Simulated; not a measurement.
# NaTaSe2: further runs on a relaxed guess, part 3 of 4

Aim: for this structure of NaTaSe2, see whether it has a gap, which orbitals make up the states near it and how charge is shared, tighten the relaxation and compute its phonons.

DFT PBE, scalar-relativistic, plane waves, PAW.

## Step 5: Variant: mp_grid.shift [0.5, 0.5, 0.5], hubbard.sites [{species: Ta, l: d, u_eff: 2.0}], hubbard.double_counting amf

The input, input.yaml:

```yaml
crystal:
  lattice:
    - [3.5513429211, 0.0, 0.0]
    - [-1.7756714606, 3.0755531872, 0.0]
    - [0.0, 0.0, 15.0722242475]
  atoms:
    - { symbol: Na, position: [0.0, 0.0, 0.0] }
    - { symbol: Na, position: [0.0, 0.0, 0.5] }
    - { symbol: Ta, position: [0.0, 0.0, 0.25] }
    - { symbol: Ta, position: [0.0, 0.0, 0.75] }
    - { symbol: Se, position: [0.3333333333, 0.6666666667, 0.140606432] }
    - { symbol: Se, position: [0.6666666667, 0.3333333333, 0.640606432] }
    - { symbol: Se, position: [0.3333333333, 0.6666666667, 0.359393568] }
    - { symbol: Se, position: [0.6666666667, 0.3333333333, 0.859393568] }
basis:
  ecutwfc: 420
kpoints:
  mp_grid: { grid: [12, 12, 4], shift: [0.5, 0.5, 0.5] }
hamiltonian:
  xc: pbe
  hubbard: { sites: [{ species: Ta, l: d, u_eff: 2.0 }], double_counting: amf }
scf:
  occupations: { method: fixed }
output:
  forces: true
  eigenvalues: true
  stress: true
```

Command:

```bash
$ dft run input.yaml --threads 4 --pin off --max-ram 8192MiB --backend cpu --events-out ev --progress --plain --runs-dir out
```

The program printed:

```text
Warning: crystal.symmetry: narrowed to the stabiliser of the k-point mesh — unitary ops 24 → 8; excluded 16 operations that carry a point of the 12×12×4 mesh (shift [0.5, 0.5, 0.5]) off the mesh (the run samples exactly the mesh kpoints.mp_grid names, as under crystal.symmetry.detect: false, and its converged state has the mesh's symmetry, not the crystal's; ε∞, the Born charges and the force constants of a linear response (`dielectric:` by the response, `phonons.method: dfpt`) are averaged over those of the crystal's operations that the state keeps within a tolerance, where `mesh_tensors`, `unaveraged_element` or `gamma_mean_max_change_ev_ang2` stands beside them; a row that `dielectric.field_direction` solves alone is averaged likewise, with nothing beside; a Γ-centred mesh of equal divisions is mapped onto itself by every operation and keeps the whole group, as does a half-shifted one under kpoints.further_shifts: images)
Warning: RAYON_NUM_THREADS=4 ignored (pool sized by the plan → 4); use --threads N
Na: projections on atomic orbitals take those of the free atom [He] 2s2 2p6 3s1, of charge +0.00 (hamiltonian.pseudopotentials.projection_atoms); the dataset's partial waves leave at most 1.8e-8 of an orbital's norm unspanned inside its sphere
Ta: projections on atomic orbitals take those of the free atom [Kr 4d10 4f14] 5s2 5p6 5d3 6s2, of charge +0.00 (hamiltonian.pseudopotentials.projection_atoms); the dataset's partial waves leave at most 6.0e-5 of an orbital's norm unspanned inside its sphere
Se: projections on atomic orbitals take those of the free atom [Ar] 3d10 4s2 4p4, of charge +0.00 (hamiltonian.pseudopotentials.projection_atoms); the dataset's partial waves leave at most 2.3e-6 of an orbital's norm unspanned inside its sphere
Engine: dft, x86_64-unknown-linux-gnu
Pseudopotentials: kind: paw
Pseudopotential: Na, paw, valence charge 9, recommended cutoff 420 eV (normal), Na.paw
Pseudopotential: Ta, paw, valence charge 13, recommended cutoff 420 eV (normal), Ta.paw
Pseudopotential: Se, paw, valence charge 16, recommended cutoff 420 eV (normal), Se.paw
Functional definition: PBE
  parameter kappa = 0.804
  parameter beta = 0.06672455060314922
  exchange = pbe_x(kappa = kappa, mu = beta*pi^2/3)
  correlation = pbe_c(beta = beta)
Crystal: 8 atoms, lattice volume = 164.624 Å³
Basis set: ecut = 420 eV, 3165 PW (Γ), exchange–correlation on 48×48×216 points (8 copies of the dense FFT grid, shifted against one another)
Bands: 65, of which v1, the nominal top of the filled ones, is band 54 counted from 1 (53 counted from 0)
Symmetry: 8 space group operations
k-points: 84 of 576
Non-local potential: Na, projectors of the file, l = 0: 3, l = 1: 2, l = 2: 1
Non-local potential: Ta, projectors of the file, l = 0: 3, l = 1: 2, l = 2: 2, l = 3: 1
Non-local potential: Se, projectors of the file, l = 0: 2, l = 1: 2, l = 2: 3, l = 3: 1
PAW form: soft (Blöchl's): semilocal exchange-correlation on the pseudo side does not see the compensation charge
PAW one-centre angular grid: Na, 110 points (default); XC on 64 Gauss nodes
PAW one-centre angular grid: Ta, 590 points (default); XC on 64 Gauss nodes
PAW one-centre angular grid: Se, 590 points (default); XC on 64 Gauss nodes
Initial density: superposition of atomic densities (chi_scale 0.1, normalization cell, long waves of neutral atoms under a Hubbard term (reshape's long-wave potential 0.13 eV rms, cloud 2.90 Å wide))
Initial wavefunctions: pseudopotential atomic-orbital guess
Functional: x = pbe(κ = 0.804, μ = 0.2195149727645171), c = pbe(β = 0.06672455060314922)
SCF iter   1: F=—  HF=-44724.279895 eV  |F-HF|=—  |Δ(HF+E_count)|=         —  Δρ=6.56e-2  dr2=1.19e1  ethr=3.10e-3  ⟨swp⟩=4.3  Hψ=18051  notcnv=0  defer=524
preconditioner: auto → Resta (q_TF=auto, 2.543 Å⁻¹)  ε∞=5.6  [insulator: Δε(μ)=0.626 eV  Ē_g=8.122 eV  n_scr=54 (ndim 8)  ℏωp=17.4 eV  f_vac=0.000  ε∞_Penn≈5.6]
SCF iter   2: F=—  HF=-44721.683537 eV  |F-HF|=—  |Δ(HF+E_count)|=    2.60e0  Δρ=2.50e-2  dr2=1.11e0  ethr=3.10e-3  ⟨swp⟩=2.9  Hψ=9075  notcnv=0  defer=728
SCF iter   3: F=—  HF=-44721.346814 eV  |F-HF|=—  |Δ(HF+E_count)|=   3.37e-1  Δρ=1.42e-2  dr2=3.42e-1  ethr=1.03e-3  ⟨swp⟩=2.0  Hψ=6513  notcnv=0  defer=723
SCF iter   4: F=—  HF=-44721.225734 eV  |F-HF|=—  |Δ(HF+E_count)|=   1.21e-1  Δρ=2.90e-3  dr2=1.90e-2  ethr=3.16e-4  ⟨swp⟩=2.5  Hψ=6977  notcnv=0  defer=650
SCF iter   5: F=—  HF=-44721.222655 eV  |F-HF|=—  |Δ(HF+E_count)|=   3.08e-3  Δρ=1.20e-3  dr2=3.18e-3  ethr=1.76e-5  ⟨swp⟩=2.0  Hψ=9727  notcnv=0  defer=750
SCF iter   6: F=—  HF=-44721.223688 eV  |F-HF|=—  |Δ(HF+E_count)|=   1.03e-3  Δρ=4.12e-4  dr2=4.71e-4  ethr=2.94e-6  ⟨swp⟩=2.0  Hψ=9454  notcnv=0  defer=749
SCF iter   7: F=—  HF=-44721.223736 eV  |F-HF|=—  |Δ(HF+E_count)|=   4.82e-5  Δρ=1.46e-4  dr2=5.35e-5  ethr=4.36e-7  ⟨swp⟩=2.0  Hψ=9559  notcnv=0  defer=510
SCF iter   8: F=—  HF=-44721.223780 eV  |F-HF|=—  |Δ(HF+E_count)|=   4.36e-5  Δρ=4.31e-5  dr2=5.08e-6  ethr=4.96e-8  ⟨swp⟩=2.0  Hψ=7443  notcnv=0  defer=358
SCF iter   9: F=—  HF=-44721.223783 eV  |F-HF|=—  |Δ(HF+E_count)|=   3.48e-6  Δρ=8.36e-6  dr2=1.68e-7  ethr=4.70e-9  ⟨swp⟩=2.0  Hψ=6599  notcnv=0  defer=360
SCF iter  10: F=-44721.223783 eV  HF=-44721.223783 eV  |F-HF|=4.32e-9  |Δ(HF+E_count)|=   9.70e-8  Δρ=1.71e-6  dr2=6.20e-9  ethr=9.26e-11  ⟨swp⟩=10.6  Hψ=26113  notcnv=0
SCF 1 converged in 10 iterations: F = -44721.223783 eV  dr2 = 6.20e-9
SCF converged after 10 iterations
Free energy (F): -44721.223783 eV
Harris-Foulkes:  -44721.223783 eV  (|F-HF|=4.32e-9)
Internal energy: -44721.223783 eV  (E = F + TS)
E sigma→0 (E₀):  -44721.223783 eV
Fermi energy:    11.122492 eV
--- Per-component energies (eV) ---
  E_band       = -2129.676782
  E_kinetic    = 1453.991624
  E_local      = -13710.023836  (includes V_loc(G=0)·N_el)
  E_nonlocal   = -2125.499813
  E_hartree    = 6293.663445
  E_xc         = -935.955610
  E_vxc        = -906.939158  (∫ρ·V_xc dr)
  E_hubbard    = -0.103622  (on-site DFT+U / exact-exchange correction)
  E_vhub       = -0.207243  (the Hubbard potential's part of the band-sum identity)
  E_paw        = -24964.003008  (= ΣΔE_a)
  E_vpaw       = 571.678939  (= ΣTr[D̂ρ^β])
  E_aug_tail   = -0.002112  (compensation charges beyond the density's cutoff)
  E_ewald      = -10733.290852
  E_smearing   = -0.000000  (= −TS)
  E_closure    = 0.000000  (closes the sum)
  Σ components = -44721.223783   (vs F -44721.223783, Δ=0.00e0)
DFT+U double counting: amf (around mean field; hamiltonian.hubbard.double_counting)
--- Forces (eV/Å), atoms counted from 1 ---
  atom   1  Na     0.00000000     0.00000000     0.00000000
  atom   2  Na     0.00000000     0.00000000     0.00000000
  atom   3  Ta    -0.00006219     0.00003590     0.00000000
  atom   4  Ta     0.00006219    -0.00003590     0.00000000
  atom   5  Se     0.00002966    -0.00001713    -0.01126287
  atom   6  Se    -0.00002966     0.00001713    -0.01126287
  atom   7  Se     0.00002966    -0.00001713     0.01126287
  atom   8  Se    -0.00002966     0.00001713     0.01126287
  max |Σ_I F_I| component: 1.39e-17 eV/Å
--- Stress (GPa, compression-positive) ---
        0.236010       0.000723      -0.000000
        0.000723       0.236845      -0.000000
       -0.000000      -0.000000      -0.031228
  P = ⅓ Tr σ = 0.1472 GPa (1.472 kbar)
--- Band table (eV; the first three rows and the last of 84) ---
  k-point 0: bands = ["-57.3326", "-57.3325", "-41.7762", "-41.7761", "-36.8970", "-36.8970", "-36.8970", "-36.8970", "-36.8962", "-36.8962", "-36.8961", "-36.8961", "-36.8901", "-36.8901", "-36.8901", "-36.8901", "-36.8898", "-36.8898", "-36.8898", "-36.8898", "-36.8887", "-36.8887", "-36.8863", "-36.8862", "-23.8229", "-23.8229", "-23.7863", "-23.7863", "-23.7803", "-23.7803", "-13.6960", "-13.6960", "-13.6940", "-13.6940", "-13.6791", "-13.6788", "-3.6776", "-3.6093", "-2.6880", "-2.5800", "4.3792", "4.8830", "7.1583", "8.0923", "8.1032", "8.3853", "8.3989", "8.4118", "9.1552", "9.1658", "9.1876", "9.2426", "10.3051", "11.0737", "12.7119", "13.2036", "13.2736", "13.2956", "13.3181", "13.3562", "13.5472", "13.6116", "13.9008", "14.6300", "15.2766"]
  k-point 1: bands = ["-57.3326", "-57.3325", "-41.7762", "-41.7761", "-36.8970", "-36.8970", "-36.8970", "-36.8970", "-36.8962", "-36.8962", "-36.8961", "-36.8961", "-36.8901", "-36.8901", "-36.8901", "-36.8901", "-36.8898", "-36.8898", "-36.8898", "-36.8898", "-36.8887", "-36.8887", "-36.8863", "-36.8862", "-23.8229", "-23.8229", "-23.7863", "-23.7863", "-23.7803", "-23.7803", "-13.6960", "-13.6960", "-13.6940", "-13.6940", "-13.6790", "-13.6789", "-3.6589", "-3.6307", "-2.6551", "-2.6104", "4.5029", "4.7066", "7.5023", "7.9969", "8.0967", "8.1081", "8.3893", "8.3948", "9.1534", "9.1551", "9.1944", "9.2099", "10.6346", "10.9290", "12.8481", "13.0521", "13.2980", "13.3013", "13.3238", "13.3400", "13.5697", "13.5957", "13.9927", "14.2332", "15.6856"]
  k-point 2: bands = ["-57.3316", "-57.3315", "-41.7758", "-41.7757", "-36.8969", "-36.8969", "-36.8969", "-36.8969", "-36.8963", "-36.8963", "-36.8960", "-36.8960", "-36.8902", "-36.8902", "-36.8900", "-36.8900", "-36.8898", "-36.8898", "-36.8896", "-36.8896", "-36.8885", "-36.8885", "-36.8861", "-36.8861", "-23.8178", "-23.8178", "-23.8103", "-23.8103", "-23.7861", "-23.7861", "-13.7039", "-13.7039", "-13.6959", "-13.6959", "-13.6773", "-13.6770", "-3.4962", "-3.4328", "-2.5928", "-2.4959", "4.6310", "5.1182", "7.1004", "7.4174", "7.4307", "8.0385", "8.4939", "8.5096", "8.6989", "8.7913", "8.9177", "9.0946", "10.3680", "10.8209", "12.1445", "12.8758", "13.1026", "13.1705", "13.2577", "13.2744", "13.8997", "13.9833", "14.5619", "15.3649", "15.8773"]
  k-point 83: bands = ["-57.3273", "-57.3273", "-41.7737", "-41.7737", "-36.8970", "-36.8970", "-36.8965", "-36.8965", "-36.8965", "-36.8965", "-36.8955", "-36.8955", "-36.8904", "-36.8904", "-36.8900", "-36.8900", "-36.8892", "-36.8892", "-36.8889", "-36.8889", "-36.8878", "-36.8878", "-36.8854", "-36.8854", "-23.9286", "-23.9286", "-23.8133", "-23.8133", "-23.7927", "-23.7927", "-13.7432", "-13.7432", "-13.7048", "-13.7047", "-13.6680", "-13.6679", "-2.3975", "-2.3933", "-2.0362", "-2.0309", "4.7835", "4.7879", "5.8614", "5.9305", "6.2758", "6.3049", "7.8240", "7.8309", "8.0781", "8.2660", "8.9446", "8.9582", "9.9767", "10.0275", "13.0902", "13.1796", "13.5070", "13.5128", "13.7604", "13.8624", "14.2153", "14.4534", "14.8786", "14.9487", "15.0489"]
Occupation matrices written to <dir>
```

Wall time 18 s (4 threads of Intel Xeon Platinum 8259CL at 2.50GHz (Skylake/Cascade Lake), shared host); peak memory 1.5 GiB.

| run | ending | energy change | pressure (GPa) | gap (eV) | force (eV/Å) | cycles | time |
| --- | --- | --- | --- | --- | --- | --- | --- |
| step 4 | converged | 0 | 0.0 | 0.47 | 0.00 | 25 | 31 s |
| variant | converged | -10.8 meV/atom (Hubbard term changed: no physical gain or loss) | 0.1 | 0.68 | 0.01 | 10 | 18 s |

Changing the k-point mesh, Hubbard U and double counting of the Hubbard term moves the energy by -10.8 meV/atom, and the gap on the mesh goes from 0.47 to 0.68 eV. The U term adds an energy of its own, so the shift says nothing about which run is better. A gap read on a mesh depends on which points the mesh holds, and a coarse mesh shifts the density too.

(Continued in part 4 of 4.)
